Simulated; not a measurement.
Working through a ladder of methods at one geometry of Br2H4OSi2, SMILES [SiH3]O[SiH](Br)Br

Program: an electronic-structure code through its Python package.

Notebook, run cell by cell (the value of a cell's last expression is shown):

In [1]:
```python
from dataclasses import dataclass
from pathlib import Path

import dft
from ase import Atoms
import numpy as np
```

In [2]:
```python
@dataclass
class RunConfig:
    basis: str = 'def2-SVP'
```

In [3]:
```python
settings = RunConfig()
```

In [4]:
```python
atoms = Atoms(['Si', 'O', 'Si', 'Br', 'Br', 'H', 'H', 'H', 'H'], positions=[
    [-1.3369, -0.4708, 0.1089],
    [-0.0841, 0.0315, 1.1805],
    [1.2857, 0.4699, 0.2246],
    [0.8497, 2.2207, -1.1401],
    [2.0972, -1.2798, -0.9579],
    [-0.9196, -1.6462, -0.6704],
    [-1.7294, 0.6262, -0.7887],
    [-2.5153, -0.8494, 0.9023],
    [2.3528, 0.8978, 1.1409],
])
br2h4osi2 = dft.Crystal.molecule_from_ase(atoms)
```

In [5]:
```python
model = br2h4osi2.calculation().basis(gaussian=settings.basis).accuracy('medium')

print('functional    E (Ha)        dipole (D)   HOMO (eV)  LUMO (eV)')
for name in ['pbe0', 'pbe', 'lc_wpbe', 'revpbe', 'blyp', 'hf']:
    rep = model.functional(name).forces().orbitals().run(threads=1, runs_dir='runs').report
    lines = Path(rep['orbitals_path']).read_text().splitlines()
    field_of = lambda key: [line.split('=')[1].strip() for line in lines if line.startswith(key)]
    orbitals = [(27.211386 * float(e), s, float(n)) for e, s, n in zip(field_of('Ene='), field_of('Spin='), field_of('Occup='))]
    homo = max(e for e, _, n in orbitals if n > 0.5)
    lumo = min(e for e, _, n in orbitals if n < 0.5)
    dipole = 4.803205 * np.linalg.norm(rep['charge_distribution']['dipole_moment_e_ang'])
    print(f'{name:10s} {rep["free_energy_ev"] / 27.211386246:14.6f} {dipole:9.3f} {homo:11.3f} {lumo:10.3f}')
```
```text
functional    E (Ha)        dipole (D)   HOMO (eV)  LUMO (eV)
pbe0         -5803.289735     0.356      -8.607     -1.179
pbe          -5803.050833     0.315      -7.243     -2.031
lc_wpbe      -5803.269736     0.432     -11.335      1.081
revpbe       -5803.615675     0.324      -7.213     -1.953
blyp         -5804.225912     0.285      -6.990     -1.823
hf           -5799.172191     0.368     -11.598      2.626
```

Notes:
- These settings explore the input space; basis and method may be short of convergence.
- The geometry is a force-field or estimated start, not a minimum of this method, and the basis set is short of its limit. A lower total doesn't mark the better method: functionals have no common bound, and MP2 and coupled cluster aren't variational.
- Levels such as HOMO and LUMO are orbital energies: with these approximate functionals they aren't the ionisation energy and electron affinity, and their gap isn't the fundamental gap.
- It ran for 41 s on 1 thread of Arm Neoverse V1, with other jobs on the host, peak memory 0.44 GiB.

(Lines on the test bed's own set-up are left out of the output.)
